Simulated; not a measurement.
# Cu3Cl: one candidate structure, part 2 of 4

Aim: relax Cu3Cl from this start, Cu3Au (L1_2) type (Pm-3m, No. 221), and see where it ends.

DFT PBE, scalar-relativistic, plane waves, PAW.

**3. A loose first relaxation**

File input.yaml:

```yaml
crystal:
  lattice:
    - [3.9744069901, 0.0, 0.0]
    - [0.0, 3.9744069901, 0.0]
    - [0.0, 0.0, 3.9744069901]
  atoms:
    - { symbol: Cu, position: [0.0, 0.5, 0.5] }
    - { symbol: Cu, position: [0.5, 0.0, 0.5] }
    - { symbol: Cu, position: [0.5, 0.5, 0.0] }
    - { symbol: Cl, position: [0.0, 0.0, 0.0] }
basis:
  ecutwfc: 420
kpoints:
  mp_grid: { grid: [4, 4, 4] }
hamiltonian:
  xc: pbe
scf:
  occupations: { method: gaussian, width: 0.1 }
  lower_state_search: "off"
output:
  forces: true
  stress: true
  eigenvalues: true
relax:
  adjacent_minimum: "off"
  f_tol: 0.04
  max_steps: 70
  cell: { stress_tol: 0.4 }
```

Started as:

```console
> dft run input.yaml --threads 1 --pin off --max-ram 2560MiB --backend cpu --events-out ev --progress --plain --runs-dir out
```

Log:

```text
Warning: RAYON_NUM_THREADS=1 ignored (pool sized by the plan → 1); use --threads N
Engine: dft, x86_64-unknown-linux-gnu
Pseudopotentials: kind: paw
Pseudopotential: Cu, paw, valence charge 19, recommended cutoff 420 eV (normal), Cu.paw
Pseudopotential: Cl, paw, valence charge 7, recommended cutoff 420 eV (normal), Cl.paw
Functional definition: PBE
  parameter kappa = 0.804
  parameter beta = 0.06672455060314922
  exchange = pbe_x(kappa = kappa, mu = beta*pi^2/3)
  correlation = pbe_c(beta = beta)
Crystal: 4 atoms, lattice volume = 62.779 Å³
Basis set: ecut = 420 eV, 1237 PW (Γ), exchange–correlation on 54×54×54 points (8 copies of the dense FFT grid, shifted against one another)
Bands: 39, of which v1, the nominal top of the filled ones, is band 32 counted from 1 (31 counted from 0)
Symmetry: 48 space group operations
Space group: Pm-3m (ITA 221), of the structure as read, at distance tolerance 4.0e-5 Å
k-points: 10 of 64
Non-local potential: Cu, projectors of the file, l = 0: 3, l = 1: 2, l = 2: 3, l = 3: 1
Non-local potential: Cl, projectors of the file, l = 0: 2, l = 1: 2, l = 2: 2
PAW form: soft (Blöchl's): semilocal exchange-correlation on the pseudo side does not see the compensation charge
PAW one-centre angular grid: Cu, 590 points (default); XC on 64 Gauss nodes
PAW one-centre angular grid: Cl, 110 points (default); XC on 64 Gauss nodes
Initial density: superposition of atomic densities (neutral atoms: chi_scale 0, normalization atom), corrected by the library's trained network
Initial wavefunctions: pseudopotential atomic-orbital guess
Functional: x = pbe(κ = 0.804, μ = 0.2195149727645171), c = pbe(β = 0.06672455060314922)
SCF iter   1: F=—  HF=-20953.525337 eV  |F-HF|=—  |Δ(HF+E_count)|=         —  Δρ=5.19e-3  dr2=1.78e-2  ethr=1.77e-3  ⟨swp⟩=5.7  Hψ=1389  notcnv=0  defer=3
preconditioner: auto → Resta (q_TF=auto, 2.737 Å⁻¹)  ε∞=13.1  [insulator: Δε(μ)=0.377 eV  Ē_g=8.507 eV  σ=0.100 eV  W_gap=0.99  n_scr=18 (ndim 8)  ℏωp=29.6 eV  f_vac=0.000  D(μ)=0.10/eV (n_scr^D=0)  ε∞_Penn≈13.1]
SCF iter   2: F=—  HF=-20953.522807 eV  |F-HF|=—  |Δ(HF+E_count)|=   2.53e-3  Δρ=1.77e-3  dr2=4.59e-3  ethr=2.78e-5  ⟨swp⟩=2.0  Hψ=586  notcnv=0  defer=4
SCF iter   3: F=—  HF=-20953.521812 eV  |F-HF|=—  |Δ(HF+E_count)|=   9.95e-4  Δρ=1.51e-3  dr2=2.02e-3  ethr=7.17e-6  ⟨swp⟩=2.6  Hψ=544  notcnv=0  defer=4
SCF iter   4: F=—  HF=-20953.521393 eV  |F-HF|=—  |Δ(HF+E_count)|=   4.19e-4  Δρ=4.80e-4  dr2=1.93e-4  ethr=3.16e-6  ⟨swp⟩=2.0  Hψ=496  notcnv=0  defer=4
SCF iter   5: F=—  HF=-20953.521366 eV  |F-HF|=—  |Δ(HF+E_count)|=   2.64e-5  Δρ=8.69e-5  dr2=4.01e-6  ethr=3.01e-7  ⟨swp⟩=2.1  Hψ=547  notcnv=0  defer=4
SCF iter   6: F=—  HF=-20953.521395 eV  |F-HF|=—  |Δ(HF+E_count)|=   2.87e-5  Δρ=2.17e-5  dr2=1.68e-7  ethr=6.26e-9  ⟨swp⟩=2.0  Hψ=534  notcnv=0  defer=4
SCF iter   7: F=-20953.521395 eV  HF=-20953.521395 eV  |F-HF|=3.49e-9  |Δ(HF+E_count)|=   1.18e-7  Δρ=5.90e-6  dr2=1.35e-8  ethr=1.56e-10  ⟨swp⟩=8.0  Hψ=1660  notcnv=0
SCF 1 converged in 7 iterations: F = -20953.521395 eV  dr2 = 1.35e-8
relax step   1: F+E_penalty+E_count = -20953.52139524 eV  Δ(F+E_penalty+E_count) = +0.000e0 eV  max|allowed force component| = 5.910e-29 eV/Å  Δτ_max = 0.0000 Å  P = -6.610 GPa  Ω = 62.779 Å³  (7 SCF iters, dr2 threshold 1.00e-7 eV, accepted)
Crystal: 4 atoms, lattice volume = 57.592 Å³
Basis set: ecut = 420 eV, 1141 PW (Γ), exchange–correlation on 54×54×54 points (8 copies of the dense FFT grid, shifted against one another)
Initial density: handed on by an earlier stage of this run
Initial wavefunctions: those handed on with the density
iter 1 solved again at ethr=1.01e-4 eV; its pass at ethr=3.10e-3 eV (dr2=6.43e-2 eV) is discarded
SCF iter   1: F=—  HF=-20953.681197 eV  |F-HF|=—  |Δ(HF+E_count)|=         —  Δρ=1.19e-2  dr2=6.49e-2  ethr=1.01e-4  ⟨swp⟩=1.1  Hψ=1717  notcnv=0
preconditioner: auto → Resta (q_TF=auto, 2.777 Å⁻¹)  ε∞=13.1  [insulator: Δε(μ)=0.287 eV  Ē_g=8.883 eV  σ=0.100 eV  W_gap=0.96  n_scr=18 (ndim 8)  ℏωp=30.9 eV  f_vac=0.000  D(μ)=0.44/eV (n_scr^D=0)  ε∞_Penn≈13.1]
SCF iter   2: F=—  HF=-20953.668161 eV  |F-HF|=—  |Δ(HF+E_count)|=   1.30e-2  Δρ=3.41e-3  dr2=1.48e-2  ethr=1.01e-4  ⟨swp⟩=2.1  Hψ=567  notcnv=0
SCF iter   3: F=—  HF=-20953.664275 eV  |F-HF|=—  |Δ(HF+E_count)|=   3.89e-3  Δρ=2.47e-3  dr2=5.15e-3  ethr=2.31e-5  ⟨swp⟩=1.2  Hψ=392  notcnv=0
SCF iter   4: F=—  HF=-20953.662848 eV  |F-HF|=—  |Δ(HF+E_count)|=   1.43e-3  Δρ=8.03e-4  dr2=5.67e-4  ethr=8.04e-6  ⟨swp⟩=2.2  Hψ=532  notcnv=0
SCF iter   5: F=—  HF=-20953.662680 eV  |F-HF|=—  |Δ(HF+E_count)|=   1.68e-4  Δρ=1.18e-4  dr2=1.12e-5  ethr=8.85e-7  ⟨swp⟩=1.8  Hψ=519  notcnv=0
SCF iter   6: F=—  HF=-20953.662645 eV  |F-HF|=—  |Δ(HF+E_count)|=   3.52e-5  Δρ=5.75e-5  dr2=1.61e-6  ethr=1.75e-8  ⟨swp⟩=2.6  Hψ=668  notcnv=0
SCF iter   7: F=-20953.662645 eV  HF=-20953.662645 eV  |F-HF|=1.86e-8  |Δ(HF+E_count)|=   3.89e-8  Δρ=1.14e-5  dr2=5.93e-8  ethr=6.25e-10  ⟨swp⟩=5.5  Hψ=1555  notcnv=0
SCF 2 converged in 7 iterations: F = -20953.662645 eV  dr2 = 5.93e-8
relax step   2: F+E_penalty+E_count = -20953.66264464 eV  Δ(F+E_penalty+E_count) = -1.412e-1 eV  max|allowed force component| = 1.786e-29 eV/Å  Δτ_max = 0.0000 Å  P = -1.494 GPa  Ω = 57.592 Å³  energy of the carried Pulay correction = +2.318e-3 eV  (7 SCF iters, dr2 threshold 4.00e-7 eV, accepted)
Crystal: 4 atoms, lattice volume = 56.235 Å³
Basis set: ecut = 420 eV, 1045 PW (Γ), exchange–correlation on 54×54×54 points (8 copies of the dense FFT grid, shifted against one another)
iter 1 solved again at ethr=8.04e-6 eV; its pass at ethr=3.10e-3 eV (dr2=5.15e-3 eV) is discarded
SCF iter   1: F=—  HF=-20953.669643 eV  |F-HF|=—  |Δ(HF+E_count)|=         —  Δρ=3.50e-3  dr2=5.18e-3  ethr=8.04e-6  ⟨swp⟩=1.1  Hψ=1670  notcnv=0
preconditioner: auto → Resta (q_TF=auto, 2.788 Å⁻¹)  ε∞=13.0  [insulator: Δε(μ)=0.314 eV  Ē_g=9.053 eV  σ=0.100 eV  W_gap=0.97  n_scr=18 (ndim 8)  ℏωp=31.3 eV  f_vac=0.000  D(μ)=0.29/eV (n_scr^D=0)  ε∞_Penn≈13.0]
SCF iter   2: F=—  HF=-20953.668596 eV  |F-HF|=—  |Δ(HF+E_count)|=   1.05e-3  Δρ=9.37e-4  dr2=1.06e-3  ethr=8.04e-6  ⟨swp⟩=2.1  Hψ=504  notcnv=0
SCF iter   3: F=—  HF=-20953.668299 eV  |F-HF|=—  |Δ(HF+E_count)|=   2.97e-4  Δρ=6.81e-4  dr2=3.94e-4  ethr=1.65e-6  ⟨swp⟩=1.9  Hψ=532  notcnv=0
SCF iter   4: F=—  HF=-20953.668181 eV  |F-HF|=—  |Δ(HF+E_count)|=   1.18e-4  Δρ=2.38e-4  dr2=4.86e-5  ethr=6.15e-7  ⟨swp⟩=2.2  Hψ=521  notcnv=0
SCF iter   5: F=—  HF=-20953.668166 eV  |F-HF|=—  |Δ(HF+E_count)|=   1.49e-5  Δρ=3.20e-5  dr2=8.63e-7  ethr=7.60e-8  ⟨swp⟩=2.0  Hψ=519  notcnv=0
SCF iter   6: F=-20953.668167 eV  HF=-20953.668167 eV  |F-HF|=2.10e-8  |Δ(HF+E_count)|=   9.35e-7  Δρ=1.37e-5  dr2=9.73e-8  ethr=6.25e-10  ⟨swp⟩=5.0  Hψ=1587  notcnv=0
SCF 3 converged in 6 iterations: F = -20953.668167 eV  dr2 = 9.73e-8
relax step   3: F+E_penalty+E_count = -20953.66816722 eV  Δ(F+E_penalty+E_count) = -5.523e-3 eV  max|allowed force component| = 3.034e-29 eV/Å  Δτ_max = 0.0000 Å  P = +0.386 GPa  Ω = 56.235 Å³  energy of the carried Pulay correction = +2.958e-3 eV  (6 SCF iters, dr2 threshold 4.00e-7 eV, accepted)
Initial wavefunctions: pseudopotential atomic-orbital guess (no wavefunctions were taken with the density)
iter 1 solved again at ethr=1.95e-8 eV; its pass at ethr=3.10e-3 eV (dr2=1.25e-5 eV) is discarded
SCF iter   1: F=—  HF=-20953.664333 eV  |F-HF|=—  |Δ(HF+E_count)|=         —  Δρ=2.56e-4  dr2=6.61e-6  ethr=1.95e-8  ⟨swp⟩=3.1  Hψ=2434  notcnv=0
preconditioner: auto → Resta (q_TF=auto, 2.788 Å⁻¹)  ε∞=12.9  [insulator: Δε(μ)=0.328 eV  Ē_g=9.069 eV  σ=0.100 eV  W_gap=0.98  n_scr=18 (ndim 8)  ℏωp=31.3 eV  f_vac=0.000  D(μ)=0.23/eV (n_scr^D=0)  ε∞_Penn≈12.9]
SCF iter   2: F=—  HF=-20953.664337 eV  |F-HF|=—  |Δ(HF+E_count)|=   4.44e-6  Δρ=2.64e-4  dr2=2.21e-5  ethr=1.03e-8  ⟨swp⟩=2.0  Hψ=709  notcnv=0
SCF iter   3: F=—  HF=-20953.664331 eV  |F-HF|=—  |Δ(HF+E_count)|=   6.43e-6  Δρ=6.87e-5  dr2=1.18e-6  ethr=1.03e-8  ⟨swp⟩=2.0  Hψ=542  notcnv=0
SCF iter   4: F=—  HF=-20953.664346 eV  |F-HF|=—  |Δ(HF+E_count)|=   1.53e-5  Δρ=6.82e-6  dr2=1.63e-8  ethr=1.84e-9  ⟨swp⟩=2.1  Hψ=589  notcnv=0
SCF iter   5: F=—  HF=-20953.664346 eV  |F-HF|=—  |Δ(HF+E_count)|=   8.82e-8  Δρ=1.67e-6  dr2=8.53e-10  ethr=2.55e-11  ⟨swp⟩=2.0  Hψ=709  notcnv=0
SCF iter   6: F=-20953.664346 eV  HF=-20953.664346 eV  |F-HF|=3.64e-11  |Δ(HF+E_count)|=   2.66e-9  Δρ=4.00e-7  dr2=7.12e-11  ethr=1.33e-12  ⟨swp⟩=3.9  Hψ=1184  notcnv=0
SCF 4 converged in 6 iterations: F = -20953.664346 eV  dr2 = 7.12e-11
relax step   4: F+E_penalty+E_count = -20953.66434617 eV  Δ(F+E_penalty+E_count) = +3.821e-3 eV  max|allowed force component| = 9.466e-30 eV/Å  Δτ_max = 0.0000 Å  P = +0.422 GPa  Ω = 56.235 Å³  stress off target by 4.22e-1 GPa  SCF on the basis re-selected at this cell (its energy is not comparable with the rows above)  (6 SCF iters)
basis re-selected at this cell: Δ(F+E_penalty+E_count) = +3.821e-3 eV, ΔP = +0.036 GPa vs the last step (what re-selecting the basis moved, of the pressure what is left beyond the Pulay correction that the steps carried, after the strain that the cell walked since its last selection, with what the two solves' SCF thresholds leave and, on support functions, any second-order correction that the steps lacked; it is no measure of the basis error at this ecutwfc). This SCF's stress stands 4.22e-1 GPa from its target on what of the cell is left free (relax.cell.stress_tol is 4.00e-1 GPa) and its largest allowed force component is 9.47e-30 eV/Å (relax.f_tol is 4.00e-2 eV/Å): not within both, so this SCF does not close the relaxation
Crystal: 4 atoms, lattice volume = 56.534 Å³
iter 1 solved again at ethr=4.54e-7 eV; its pass at ethr=3.10e-3 eV (dr2=2.90e-4 eV) is discarded
SCF iter   1: F=—  HF=-20953.664654 eV  |F-HF|=—  |Δ(HF+E_count)|=         —  Δρ=7.95e-4  dr2=2.67e-4  ethr=4.54e-7  ⟨swp⟩=2.2  Hψ=1525  notcnv=0
preconditioner: auto → Resta (q_TF=auto, 2.785 Å⁻¹)  ε∞=12.9  [insulator: Δε(μ)=0.332 eV  Ē_g=9.042 eV  σ=0.100 eV  W_gap=0.98  n_scr=18 (ndim 8)  ℏωp=31.2 eV  f_vac=0.000  D(μ)=0.22/eV (n_scr^D=0)  ε∞_Penn≈12.9]
SCF iter   2: F=—  HF=-20953.664589 eV  |F-HF|=—  |Δ(HF+E_count)|=   6.50e-5  Δρ=2.12e-4  dr2=5.29e-5  ethr=4.17e-7  ⟨swp⟩=2.1  Hψ=505  notcnv=0
SCF iter   3: F=—  HF=-20953.664575 eV  |F-HF|=—  |Δ(HF+E_count)|=   1.47e-5  Δρ=1.52e-4  dr2=1.94e-5  ethr=8.27e-8  ⟨swp⟩=2.2  Hψ=572  notcnv=0
SCF iter   4: F=—  HF=-20953.664569 eV  |F-HF|=—  |Δ(HF+E_count)|=   5.24e-6  Δρ=5.30e-5  dr2=2.43e-6  ethr=3.03e-8  ⟨swp⟩=2.2  Hψ=524  notcnv=0
iter 5 did not close the SCF: its close was put off for the readings that it lacked (scf_convergence_deferred on its scf_iter line)
SCF iter   5: F=-20953.664569 eV  HF=-20953.664569 eV  |F-HF|=3.61e-8  |Δ(HF+E_count)|=   7.29e-7  Δρ=7.29e-6  dr2=4.68e-8  ethr=3.80e-9  ⟨swp⟩=2.0  Hψ=509  notcnv=0
SCF iter   6: F=-20953.664569 eV  HF=-20953.664569 eV  |F-HF|=9.20e-10  |Δ(HF+E_count)|=   4.55e-8  Δρ=3.21e-6  dr2=5.03e-9  ethr=7.31e-11  ⟨swp⟩=1.7  Hψ=1172  notcnv=0
SCF 5 converged in 6 iterations: F = -20953.664569 eV  dr2 = 5.03e-9
relax step   5: F+E_penalty+E_count = -20953.66456862 eV  Δ(F+E_penalty+E_count) = -2.224e-4 eV  max|allowed force component| = 7.330e-29 eV/Å  Δτ_max = 0.0000 Å  P = -0.013 GPa  Ω = 56.534 Å³  energy of the carried Pulay correction = -1.572e-4 eV  (6 SCF iters, dr2 threshold 4.00e-7 eV, accepted)
iter 1 solved again at ethr=3.23e-8 eV; its pass at ethr=3.10e-3 eV (dr2=2.07e-5 eV) is discarded
SCF iter   1: F=—  HF=-20953.663742 eV  |F-HF|=—  |Δ(HF+E_count)|=         —  Δρ=6.07e-4  dr2=4.33e-6  ethr=3.23e-8  ⟨swp⟩=3.0  Hψ=2423  notcnv=0
preconditioner: auto → Resta (q_TF=auto, 2.785 Å⁻¹)  ε∞=12.9  [insulator: Δε(μ)=0.329 eV  Ē_g=9.039 eV  σ=0.100 eV  W_gap=0.98  n_scr=18 (ndim 8)  ℏωp=31.2 eV  f_vac=0.000  D(μ)=0.23/eV (n_scr^D=0)  ε∞_Penn≈12.9]
SCF iter   2: F=—  HF=-20953.664485 eV  |F-HF|=—  |Δ(HF+E_count)|=   7.43e-4  Δρ=3.08e-4  dr2=1.13e-6  ethr=6.77e-9  ⟨swp⟩=2.0  Hψ=462  notcnv=0
SCF iter   3: F=—  HF=-20953.664740 eV  |F-HF|=—  |Δ(HF+E_count)|=   2.55e-4  Δρ=2.32e-6  dr2=7.28e-10  ethr=4.00e-12  ⟨swp⟩=4.5  Hψ=1724  notcnv=0
iter 4 did not close the SCF: its close was put off for the readings that it lacked (scf_convergence_deferred on its scf_iter line)
SCF iter   4: F=-20953.664740 eV  HF=-20953.664740 eV  |F-HF|=2.15e-10  |Δ(HF+E_count)|=   7.97e-9  Δρ=7.68e-7  dr2=1.81e-10  ethr=1.14e-12  ⟨swp⟩=2.0  Hψ=580  notcnv=0
iter 5 did not close the SCF: its close was put off for the readings that it lacked (scf_convergence_deferred on its scf_iter line)
SCF iter   5: F=-20953.664740 eV  HF=-20953.664740 eV  |F-HF|=8.37e-11  |Δ(HF+E_count)|=  3.17e-10  Δρ=5.63e-7  dr2=1.30e-10  ethr=1.00e-12  ⟨swp⟩=2.4  Hψ=528  notcnv=0
SCF iter   6: F=-20953.664740 eV  HF=-20953.664740 eV  |F-HF|=7.28e-12  |Δ(HF+E_count)|=  1.09e-11  Δρ=1.78e-7  dr2=2.21e-11  ethr=1.00e-12  ⟨swp⟩=2.1  Hψ=1001  notcnv=0
SCF 6 converged in 6 iterations: F = -20953.664740 eV  dr2 = 2.21e-11
relax step   6: F+E_penalty+E_count = -20953.66474001 eV  Δ(F+E_penalty+E_count) = -1.714e-4 eV  max|allowed force component| = 3.616e-29 eV/Å  Δτ_max = 0.0000 Å  P = -0.018 GPa  Ω = 56.534 Å³  stress off target by 1.76e-2 GPa  SCF on the basis re-selected at this cell (its energy is not comparable with the rows above)  (6 SCF iters)
basis re-selected at this cell: Δ(F+E_penalty+E_count) = -1.714e-4 eV, ΔP = -0.005 GPa vs the last step (what re-selecting the basis moved, of the pressure what is left beyond the Pulay correction that the steps carried, after the strain that the cell walked since its last selection, with what the two solves' SCF thresholds leave and, on support functions, any second-order correction that the steps lacked; it is no measure of the basis error at this ecutwfc). This SCF's stress stands 1.76e-2 GPa from its target on what of the cell is left free (relax.cell.stress_tol is 4.00e-1 GPa) and its largest allowed force component is 3.62e-29 eV/Å (relax.f_tol is 4.00e-2 eV/Å): within both
SCF converged after 6 iterations
Free energy (F): -20953.664740 eV
Harris-Foulkes:  -20953.664740 eV  (|F-HF|=7.28e-12)
Internal energy: -20953.663594 eV  (E = F + TS)
E sigma→0 (E₀):  -20953.664167 eV
Entropy (-TS):   -0.001146 eV (-0.287 meV/atom)
Fermi energy:    13.086013 eV
--- Per-component energies (eV) ---
  E_band       = -1229.133562
  E_kinetic    = 1061.587200
  E_local      = -14212.467215  (includes V_loc(G=0)·N_el)
  E_nonlocal   = 1227.415571
  E_hartree    = 6278.383089
  E_xc         = -370.934590
  E_vxc        = -462.257600  (∫ρ·V_xc dr)
  E_paw        = -5673.500181  (= ΣΔE_a)
  E_vpaw       = -1400.179051  (= ΣTr[D̂ρ^β])
  E_aug_tail   = 0.000922  (compensation charges beyond the density's cutoff)
  E_ewald      = -9264.148389
  E_smearing   = -0.001146  (= −TS)
  E_closure    = -0.000000  (closes the sum)
  Σ components = -20953.664740   (vs F -20953.664740, Δ=0.00e0)
--- Forces (eV/Å), atoms counted from 1 ---
  atom   1  Cu    -0.00000000     0.00000000     0.00000000
  atom   2  Cu     0.00000000    -0.00000000     0.00000000
  atom   3  Cu    -0.00000000     0.00000000    -0.00000000
  atom   4  Cl     0.00000000     0.00000000     0.00000000
  max |Σ_I F_I| component: 1.25e-28 eV/Å
--- Stress (GPa, compression-positive) ---
       -0.017603      -0.000000       0.000000
       -0.000000      -0.017603      -0.000000
        0.000000      -0.000000      -0.017603
  P = ⅓ Tr σ = -0.0176 GPa (-0.176 kbar)
--- Band table (eV; the first three rows and the last of 10) ---
  k-point 0: bands = ["-98.9508", "-98.9451", "-98.9451", "-56.3697", "-56.3697", "-56.3697", "-56.3372", "-56.3372", "-56.3372", "-56.3302", "-56.3302", "-56.3302", "-4.3612", "7.4226", "7.7466", "7.7466", "7.7466", "9.5977", "9.5977", "9.7753", "9.7753", "9.7753", "10.4113", "10.9817", "10.9817", "10.9817", "11.4084", "11.4084", "11.6471", "11.7865", "11.7865", "11.7865", "17.1878", "17.1878", "18.0039", "18.0039", "18.0039", "24.0139", "24.0139"]
  k-point 1: bands = ["-98.9501", "-98.9458", "-98.9451", "-56.3673", "-56.3673", "-56.3651", "-56.3380", "-56.3380", "-56.3373", "-56.3350", "-56.3318", "-56.3318", "-4.2296", "5.7854", "7.5848", "7.5848", "8.5549", "9.8747", "9.8972", "10.0959", "10.0959", "10.1263", "10.8838", "11.0814", "11.2256", "11.2256", "11.4006", "11.4006", "11.4997", "11.5187", "11.5187", "11.7868", "15.0093", "17.4046", "17.6198", "17.6198", "20.1131", "21.6895", "22.3918"]
  k-point 2: bands = ["-98.9490", "-98.9470", "-98.9450", "-56.3645", "-56.3645", "-56.3583", "-56.3421", "-56.3395", "-56.3395", "-56.3374", "-56.3331", "-56.3331", "-4.0884", "4.8775", "7.4531", "7.4531", "9.2569", "9.9994", "10.3277", "10.5535", "10.5535", "10.5913", "10.7605", "10.9255", "10.9255", "10.9280", "11.1720", "11.4489", "11.4939", "11.7055", "11.7055", "11.7871", "13.8239", "16.9541", "16.9541", "17.8287", "19.9333", "22.9260", "22.9260"]
  k-point 9: bands = ["-98.9469", "-98.9469", "-98.9469", "-56.3881", "-56.3547", "-56.3547", "-56.3547", "-56.3433", "-56.3433", "-56.3246", "-56.3246", "-56.3246", "-3.7781", "6.6331", "6.6331", "6.6331", "9.1736", "9.1736", "9.1736", "10.5333", "10.5333", "10.5333", "10.6235", "10.9733", "10.9733", "10.9733", "11.1775", "11.1775", "11.6688", "11.6688", "11.6688", "12.2295", "14.8085", "14.8085", "14.8085", "19.4886", "19.4886", "19.4886", "25.9669"]
--- Relaxed structure (4 steps of the walk, 4 accepted, 2 SCFs on fresh bases) ---
  F+E_penalty+E_count = -20953.66474001 eV   max|allowed force component| = 3.616e-29 eV/Å   (the final SCF, on the basis selected at the relaxed cell)
  cell:  # Å, volume = 56.5342 Å³
    - [3.8379900662049566, -6.9012489673875946e-34, -2.9691419975969883e-34]
    - [-9.30866139787164e-34, 3.8379900662049566, -3.209883240645393e-35]
    - [3.7716128077583367e-34, -3.209883240645393e-35, 3.8379900662049566]
  atoms:
    - { symbol: Cu, position: [-9.716898102035016e-36, 0.49999999999999994, 0.49999999999999994] }
    - { symbol: Cu, position: [0.49999999999999994, 5.3001262374776974e-36, 0.49999999999999994] }
    - { symbol: Cu, position: [0.49999999999999994, 0.49999999999999994, 1.0095478547641054e-36] }
    - { symbol: Cl, position: [-1.375508952095144e-35, 2.523869637303379e-37, 1.0095478547576861e-36] }
```

Wall time 19 s (1 thread of AMD EPYC 7R43 (Zen 3), shared host); peak memory 0.38 GiB.

The steps of the relaxation:

| step | energy from step 1 (eV/cell) | largest force component (eV/Å) | pressure (GPa) | volume (Å³) |
| --- | --- | --- | --- | --- |
| 1 | 0.0000 | 0.0000 | -6.61 | 62.78 |
| 2 | -0.1413 | 0.0000 | -1.49 | 57.59 |
| 3 | -0.1468 | 0.0000 | 0.39 | 56.24 |
| 4 | -0.1430 | 0.0000 | 0.42 | 56.24 |
| 5 | -0.1432 | 0.0000 | -0.01 | 56.53 |
| 6 | -0.1433 | 0.0000 | -0.02 | 56.53 |

Step 1 is the start. Steps 4, 6 each repeat the geometry before them on a plane-wave basis chosen anew, so the energy can jump there without any move.

|  | before | after | change |
| --- | --- | --- | --- |
| a (Å) | 3.974 | 3.838 | -3.4 % |
| b (Å) | 3.974 | 3.838 | -3.4 % |
| c (Å) | 3.974 | 3.838 | -3.4 % |
| volume (Å³/atom) | 15.69 | 14.13 | -9.9 % |
| shortest distance (Å) | 2.810 | 2.714 | -3.4 % |
| space group (0.01 Å) | Pm-3m | Pm-3m | same |

The run keeps the 48 symmetry operations of the start, so it could not have lowered the symmetry.

[end of part 2 of 4]
